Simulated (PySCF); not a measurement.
# C2H7GePSi: core binding energies at several levels of theory, part 2 of 4

PySCF 2.14.0. Atoms count from 0.

## Step 5: Core holes by ΔSCF: PBE0, X2C

Job settings and geometry (Å):

```
{"job": {"kind": "xps", "xc": "PBE0"}, "charge": 0, "multiplicity": 1}
P     -3.137997     0.610491     0.760941
Si    -1.887858    -0.594855    -0.691719
C     -0.089675    -0.361527    -0.422279
C      1.101418    -0.172752    -0.207506
Ge     2.954299     0.117942     0.114941
H     -2.361085     0.197869     1.887665
H     -2.369368     1.797145     0.553390
H     -2.230701    -2.036838    -0.522187
H     -2.238481    -0.166997    -2.077156
H      3.557040    -1.162659     0.709405
H      3.103510     1.284301     1.102492
H      3.637786     0.458777    -1.216882
```

Method: delta-SCF UKS PBE0, pcX-2 on the ionised atom, pcseg-1 elsewhere, spin-free X2C.

Standard output:

```text
ground state, core basis on atom 0 (P), 168 functions
  cycle   1  E = -2805.93836403  |g| = 3.21e-01
  cycle   2  E = -2805.93412958  |g| = 3.30e-01
  cycle   3  E = -2805.96703295  |g| = 5.47e-02
  cycle   4  E = -2805.96731269  |g| = 4.80e-02
  cycle   5  E = -2805.96788528  |g| = 9.86e-03
  cycle   6  E = -2805.96791735  |g| = 2.33e-03
  cycle   7  E = -2805.96791829  |g| = 2.35e-04
  E(ground) = -2805.97072467 Eh
hole in P 1s of atom 0
  cycle   1  E = -2725.90431459  |g| = 4.76e+00
  cycle   2  E = -2724.91057811  |g| = 2.37e+00
  cycle   3  E = -2720.24827116  |g| = 2.38e+00
  cycle   4  E = -2726.93827762  |g| = 4.00e-01
  cycle   5  E = -2726.99764000  |g| = 3.08e-01
  cycle   6  E = -2727.04227657  |g| = 1.41e-01
  cycle   7  E = -2727.05204338  |g| = 5.24e-02
  cycle   8  E = -2727.05344347  |g| = 5.80e-03
  cycle   9  E = -2727.05346081  |g| = 2.01e-03
  cycle  10  E = -2727.05346479  |g| = 4.80e-04
  E(ion) = -2727.05625848 Eh   <S^2> = 0.7519   hole on atom = 1.000   binding energy = 2147.372 eV
hole in P 2p of atom 0
  cycle   1  E = -2800.57888412  |g| = 1.36e+00
  cycle   2  E = -2800.44226581  |g| = 1.14e+00
  cycle   3  E = -2800.90601378  |g| = 2.94e-01
  cycle   4  E = -2800.94470585  |g| = 1.93e-01
  cycle   5  E = -2800.96013656  |g| = 1.01e-01
  cycle   6  E = -2800.96550778  |g| = 1.78e-02
  cycle   7  E = -2800.96570573  |g| = 2.21e-03
  cycle   8  E = -2800.96571231  |g| = 7.75e-04
  cycle   9  E = -2800.96571150  |g| = 2.68e-04
  E(ion) = -2800.96848487 Eh   <S^2> = 0.7528   hole on atom = 1.002   binding energy = 136.118 eV
  2p3/2 = 135.881 eV   2p1/2 = 136.763 eV
ground state, core basis on atom 1 (Si), 168 functions
  cycle   1  E = -2805.93912250  |g| = 2.08e-01
  cycle   2  E = -2805.93908799  |g| = 3.05e-02
  cycle   3  E = -2805.93859069  |g| = 5.07e-02
  cycle   4  E = -2805.93922842  |g| = 1.22e-02
  cycle   5  E = -2805.93926216  |g| = 9.74e-04
  cycle   6  E = -2805.93925973  |g| = 9.46e-05
  E(ground) = -2805.94242184 Eh
hole in Si 1s of atom 1
  cycle   1  E = -2737.06056077  |g| = 4.39e+00
  cycle   2  E = -2737.20949423  |g| = 2.02e+00
  cycle   3  E = -2737.49000768  |g| = 1.05e+00
  cycle   4  E = -2737.97183311  |g| = 5.76e-01
  cycle   5  E = -2738.13719068  |g| = 1.62e-01
  cycle   6  E = -2738.15159297  |g| = 2.17e-02
  cycle   7  E = -2738.15189769  |g| = 5.70e-03
  cycle   8  E = -2738.15192116  |g| = 1.85e-03
  cycle   9  E = -2738.15192109  |g| = 4.09e-04
  E(ion) = -2738.15505005 Eh   <S^2> = 0.7520   hole on atom = 1.000   binding energy = 1844.588 eV
hole in Si 2p of atom 1
  cycle   1  E = -2801.67289130  |g| = 1.23e+00
  cycle   2  E = -2801.49059892  |g| = 1.11e+00
  cycle   3  E = -2801.85259019  |g| = 5.36e-01
  cycle   4  E = -2801.99760039  |g| = 1.80e-01
  cycle   5  E = -2802.01280599  |g| = 4.98e-02
  cycle   6  E = -2802.01431347  |g| = 7.56e-03
  cycle   7  E = -2802.01434864  |g| = 2.17e-03
  cycle   8  E = -2802.01435426  |g| = 7.25e-04
  cycle   9  E = -2802.01435502  |g| = 2.59e-04
  E(ion) = -2802.01747552 Eh   <S^2> = 0.7529   hole on atom = 1.002   binding energy = 106.803 eV
  2p3/2 = 106.614 eV   2p1/2 = 107.230 eV
ground state, core basis on atom 2 (C), 157 functions
  cycle   1  E = -2805.87722445  |g| = 6.01e-02
  cycle   2  E = -2805.87702750  |g| = 3.32e-02
  cycle   3  E = -2805.87677678  |g| = 4.61e-02
  cycle   4  E = -2805.87731813  |g| = 5.92e-03
  cycle   5  E = -2805.87732976  |g| = 3.33e-04
  E(ground) = -2805.88025331 Eh
hole in C 1s of atom 2
  cycle   1  E = -2794.65445471  |g| = 1.52e+00
  cycle   2  E = -2793.47075845  |g| = 2.02e+00
  cycle   3  E = -2795.12550627  |g| = 4.63e-01
  cycle   4  E = -2795.20156069  |g| = 2.80e-01
  cycle   5  E = -2795.23601213  |g| = 9.38e-02
  cycle   6  E = -2795.24169012  |g| = 2.02e-02
  cycle   7  E = -2795.24202484  |g| = 6.54e-03
  cycle   8  E = -2795.24215733  |g| = 3.87e-03
  cycle   9  E = -2795.24223985  |g| = 1.95e-03
  cycle  10  E = -2795.24225158  |g| = 4.34e-04
  E(ion) = -2795.24520019 Eh   <S^2> = 0.8032   hole on atom = 1.000   binding energy = 289.395 eV
ground state, core basis on atom 3 (C), 157 functions
  cycle   1  E = -2805.87813935  |g| = 6.40e-02
  cycle   2  E = -2805.87719084  |g| = 6.73e-02
  cycle   3  E = -2805.87783201  |g| = 4.48e-02
  cycle   4  E = -2805.87834812  |g| = 1.51e-03
  cycle   5  E = -2805.87834952  |g| = 1.48e-04
  E(ground) = -2805.88131847 Eh
hole in C 1s of atom 3
  cycle   1  E = -2794.64555690  |g| = 1.52e+00
  cycle   2  E = -2792.72758690  |g| = 2.23e+00
  cycle   3  E = -2795.07868076  |g| = 4.62e-01
  cycle   4  E = -2795.18445671  |g| = 2.56e-01
  cycle   5  E = -2795.22739226  |g| = 1.55e-01
  cycle   6  E = -2795.23897498  |g| = 2.72e-02
  cycle   7  E = -2795.23948493  |g| = 1.02e-02
  cycle   8  E = -2795.23962406  |g| = 4.41e-03
  cycle   9  E = -2795.23969467  |g| = 3.01e-03
  cycle  10  E = -2795.23973102  |g| = 6.84e-04
  cycle  11  E = -2795.23973285  |g| = 2.28e-04
  E(ion) = -2795.24266927 Eh   <S^2> = 0.8072   hole on atom = 1.000   binding energy = 289.492 eV
```

It took 47 s on 1 thread of Arm Neoverse V2, shared host; peak memory 0.69 GiB.

The holes in one table. −ε is the ground-state orbital energy:

| hole | stands for | environment | ΔSCF (eV; 2p as the shell's mean) | −ε (eV) | ⟨S²⟩ |
| --- | --- | --- | --- | --- | --- |
| P1s on P0 | P0 | phosphorus bonded to Si, 2 H | 2147.37 | 2106.5 | 0.752 |
| P2p on P0 | P0 | phosphorus bonded to Si, 2 H | 136.17 | 129.0 | 0.753 |
| Si1s on Si1 | Si1 | silicon bonded to C, P, 2 H | 1844.59 | 1807.2 | 0.752 |
| Si2p on Si1 | Si1 | silicon bonded to C, P, 2 H | 106.82 | 100.1 | 0.753 |
| C1s on C2 | C2 | alkyne carbon | 289.39 | 278.4 | 0.803 |
| C1s on C3 | C3 | alkyne carbon | 289.49 | 278.7 | 0.807 |

With the spin-orbit splitting: P0 2p3/2 135.88, 2p1/2 136.76 eV; Si1 2p3/2 106.61, 2p1/2 107.23 eV. The table gives each 2p level as the mean over the whole 2p shell (two parts 2p3/2, one part 2p1/2), which differs a little from the single hole in the log.

## Step 6: Core holes by ΔSCF: PBE, X2C

The job, as its differences from that of step 5:

```diff
@@ -1,2 +1,2 @@
-{"job": {"kind": "xps", "xc": "PBE0"}, "charge": 0, "multiplicity": 1}
+{"job": {"kind": "xps", "xc": "PBE"}, "charge": 0, "multiplicity": 1}
 P     -3.137997     0.610491     0.760941
```

Level: delta-SCF UKS PBE, pcX-2 on the ionised atom, pcseg-1 elsewhere, spin-free X2C.

Standard output:

```text
ground state, core basis on atom 0 (P), 168 functions
  cycle   1  E = -2805.81214592  |g| = 4.21e-01
  cycle   2  E = -2805.73479717  |g| = 6.39e-01
  cycle   3  E = -2805.85839679  |g| = 1.27e-01
  cycle   4  E = -2805.85970864  |g| = 1.19e-01
  cycle   5  E = -2805.86318826  |g| = 2.79e-02
  cycle   6  E = -2805.86343147  |g| = 5.49e-03
  cycle   7  E = -2805.86343861  |g| = 1.10e-03
  cycle   8  E = -2805.86344110  |g| = 2.65e-04
  E(ground) = -2805.86732998 Eh
hole in P 1s of atom 0
  cycle   1  E = -2725.83688535  |g| = 4.79e+00
  cycle   2  E = -2721.00951418  |g| = 3.19e+00
  cycle   3  E = -2699.49127361  |g| = 3.43e+00
  cycle   4  E = -2726.31323845  |g| = 9.45e-01
  cycle   5  E = -2724.70107104  |g| = 1.53e+00
  cycle   6  E = -2726.90879563  |g| = 3.30e-01
  cycle   7  E = -2726.98070431  |g| = 1.43e-01
  cycle   8  E = -2726.99443196  |g| = 3.01e-02
  cycle   9  E = -2726.99496018  |g| = 1.97e-02
  cycle  10  E = -2726.99519396  |g| = 6.81e-03
  cycle  11  E = -2726.99521812  |g| = 4.09e-03
  cycle  12  E = -2726.99522975  |g| = 5.55e-04
  cycle  13  E = -2726.99522985  |g| = 1.88e-04
  E(ion) = -2726.99910015 Eh   <S^2> = 0.7514   hole on atom = 1.000   binding energy = 2146.114 eV
hole in P 2p of atom 0
  cycle   1  E = -2800.48489604  |g| = 1.37e+00
  cycle   2  E = -2795.98109457  |g| = 2.34e+00
  cycle   3  E = -2796.12508960  |g| = 2.06e+00
  cycle   4  E = -2800.81331373  |g| = 2.68e-01
  cycle   5  E = -2800.82589449  |g| = 2.89e-01
  cycle   6  E = -2800.85348012  |g| = 2.02e-01
  cycle   7  E = -2800.87344615  |g| = 4.95e-02
  cycle   8  E = -2800.87494866  |g| = 8.36e-03
  cycle   9  E = -2800.87499258  |g| = 1.68e-03
  cycle  10  E = -2800.87499285  |g| = 6.31e-04
  cycle  11  E = -2800.87499372  |g| = 1.36e-04
  E(ion) = -2800.87883701 Eh   <S^2> = 0.7517   hole on atom = 1.002   binding energy = 135.744 eV
  2p3/2 = 135.515 eV   2p1/2 = 136.406 eV
ground state, core basis on atom 1 (Si), 168 functions
  cycle   1  E = -2805.83431534  |g| = 2.67e-01
  cycle   2  E = -2805.83383906  |g| = 5.88e-02
  cycle   3  E = -2805.82835914  |g| = 1.51e-01
  cycle   4  E = -2805.83437547  |g| = 2.87e-02
  cycle   5  E = -2805.83455945  |g| = 4.42e-03
  cycle   6  E = -2805.83456676  |g| = 7.07e-04
  cycle   7  E = -2805.83456573  |g| = 2.45e-04
  E(ground) = -2805.83892207 Eh
hole in Si 1s of atom 1
  cycle   1  E = -2736.99047689  |g| = 4.42e+00
  cycle   2  E = -2735.28943250  |g| = 2.90e+00
  cycle   3  E = -2730.83048390  |g| = 2.74e+00
  cycle   4  E = -2737.77151480  |g| = 7.33e-01
  cycle   5  E = -2737.63346086  |g| = 9.19e-01
  cycle   6  E = -2738.07647927  |g| = 1.33e-01
  cycle   7  E = -2738.08797911  |g| = 6.50e-02
  cycle   8  E = -2738.09066805  |g| = 2.09e-02
  cycle   9  E = -2738.09096297  |g| = 4.61e-03
  cycle  10  E = -2738.09097894  |g| = 7.56e-04
  cycle  11  E = -2738.09098277  |g| = 2.77e-04
  E(ion) = -2738.09529075 Eh   <S^2> = 0.7515   hole on atom = 1.000   binding energy = 1843.398 eV
hole in Si 2p of atom 1
  cycle   1  E = -2801.57890265  |g| = 1.24e+00
  cycle   2  E = -2800.61397491  |g| = 1.65e+00
  cycle   3  E = -2801.46455472  |g| = 8.69e-01
  cycle   4  E = -2801.83588992  |g| = 4.08e-01
  cycle   5  E = -2801.91005606  |g| = 1.41e-01
  cycle   6  E = -2801.92272221  |g| = 2.92e-02
  cycle   7  E = -2801.92340757  |g| = 4.75e-03
  cycle   8  E = -2801.92342009  |g| = 2.32e-03
  cycle   9  E = -2801.92342358  |g| = 7.32e-04
  cycle  10  E = -2801.92342491  |g| = 2.19e-04
  E(ion) = -2801.92772561 Eh   <S^2> = 0.7518   hole on atom = 1.002   binding energy = 106.429 eV
  2p3/2 = 106.240 eV   2p1/2 = 106.864 eV
ground state, core basis on atom 2 (C), 157 functions
  cycle   1  E = -2805.77163708  |g| = 7.59e-02
  cycle   2  E = -2805.77039091  |g| = 7.16e-02
  cycle   3  E = -2805.76929226  |g| = 9.79e-02
  cycle   4  E = -2805.77172843  |g| = 1.69e-02
  cycle   5  E = -2805.77182800  |g| = 1.63e-03
  cycle   6  E = -2805.77183137  |g| = 3.36e-04
  E(ground) = -2805.77587686 Eh
hole in C 1s of atom 2
  cycle   1  E = -2794.56367975  |g| = 1.53e+00
  cycle   2  E = -2790.95404204  |g| = 2.76e+00
  cycle   3  E = -2794.71265098  |g| = 7.50e-01
  cycle   4  E = -2794.44717166  |g| = 1.09e+00
  cycle   5  E = -2795.13976234  |g| = 1.44e-01
  cycle   6  E = -2795.14665731  |g| = 1.10e-01
  cycle   7  E = -2795.15274334  |g| = 2.63e-02
  cycle   8  E = -2795.15346343  |g| = 5.69e-03
  cycle   9  E = -2795.15349412  |g| = 1.66e-03
  cycle  10  E = -2795.15349420  |g| = 7.72e-04
  cycle  11  E = -2795.15349745  |g| = 3.79e-04
  E(ion) = -2795.15756654 Eh   <S^2> = 0.7808   hole on atom = 1.000   binding energy = 288.939 eV
ground state, core basis on atom 3 (C), 157 functions
  cycle   1  E = -2805.77214225  |g| = 7.98e-02
  cycle   2  E = -2805.76845466  |g| = 1.24e-01
  cycle   3  E = -2805.77081756  |g| = 7.90e-02
  cycle   4  E = -2805.77245214  |g| = 6.40e-03
  cycle   5  E = -2805.77247067  |g| = 8.37e-04
  cycle   6  E = -2805.77246879  |g| = 3.84e-04
  E(ground) = -2805.77658377 Eh
hole in C 1s of atom 3
  cycle   1  E = -2794.55503745  |g| = 1.53e+00
  cycle   2  E = -2789.47997403  |g| = 2.90e+00
  cycle   3  E = -2794.55803227  |g| = 8.72e-01
  cycle   4  E = -2794.74479004  |g| = 9.00e-01
  cycle   5  E = -2795.07063421  |g| = 3.83e-01
  cycle   6  E = -2795.14756280  |g| = 6.90e-02
  cycle   7  E = -2795.15017173  |g| = 2.88e-02
  cycle   8  E = -2795.15083133  |g| = 1.01e-02
  cycle   9  E = -2795.15092170  |g| = 1.78e-03
  cycle  10  E = -2795.15092723  |g| = 8.21e-04
  cycle  11  E = -2795.15092898  |g| = 3.25e-04
  E(ion) = -2795.15499082 Eh   <S^2> = 0.7836   hole on atom = 1.000   binding energy = 289.028 eV
```

Wall time 19 s (1 thread of Arm Neoverse V2, shared host); peak memory 0.57 GiB.

The holes in one table. −ε is the ground-state orbital energy:

| hole | stands for | environment | ΔSCF (eV; 2p as the shell's mean) | −ε (eV) | ⟨S²⟩ |
| --- | --- | --- | --- | --- | --- |
| P1s on P0 | P0 | phosphorus bonded to Si, 2 H | 2146.11 | 2081.5 | 0.751 |
| P2p on P0 | P0 | phosphorus bonded to Si, 2 H | 135.81 | 122.9 | 0.752 |
| Si1s on Si1 | Si1 | silicon bonded to C, P, 2 H | 1843.40 | 1784.0 | 0.752 |
| Si2p on Si1 | Si1 | silicon bonded to C, P, 2 H | 106.45 | 94.6 | 0.752 |
| C1s on C2 | C2 | alkyne carbon | 288.94 | 269.1 | 0.781 |
| C1s on C3 | C3 | alkyne carbon | 289.03 | 269.4 | 0.784 |

With the spin-orbit splitting: P0 2p3/2 135.51, 2p1/2 136.41 eV; Si1 2p3/2 106.24, 2p1/2 106.86 eV. The table gives each 2p level as the mean over the whole 2p shell (two parts 2p3/2, one part 2p1/2), which differs a little from the single hole in the log.

(Part 2 of 4 ends here.)
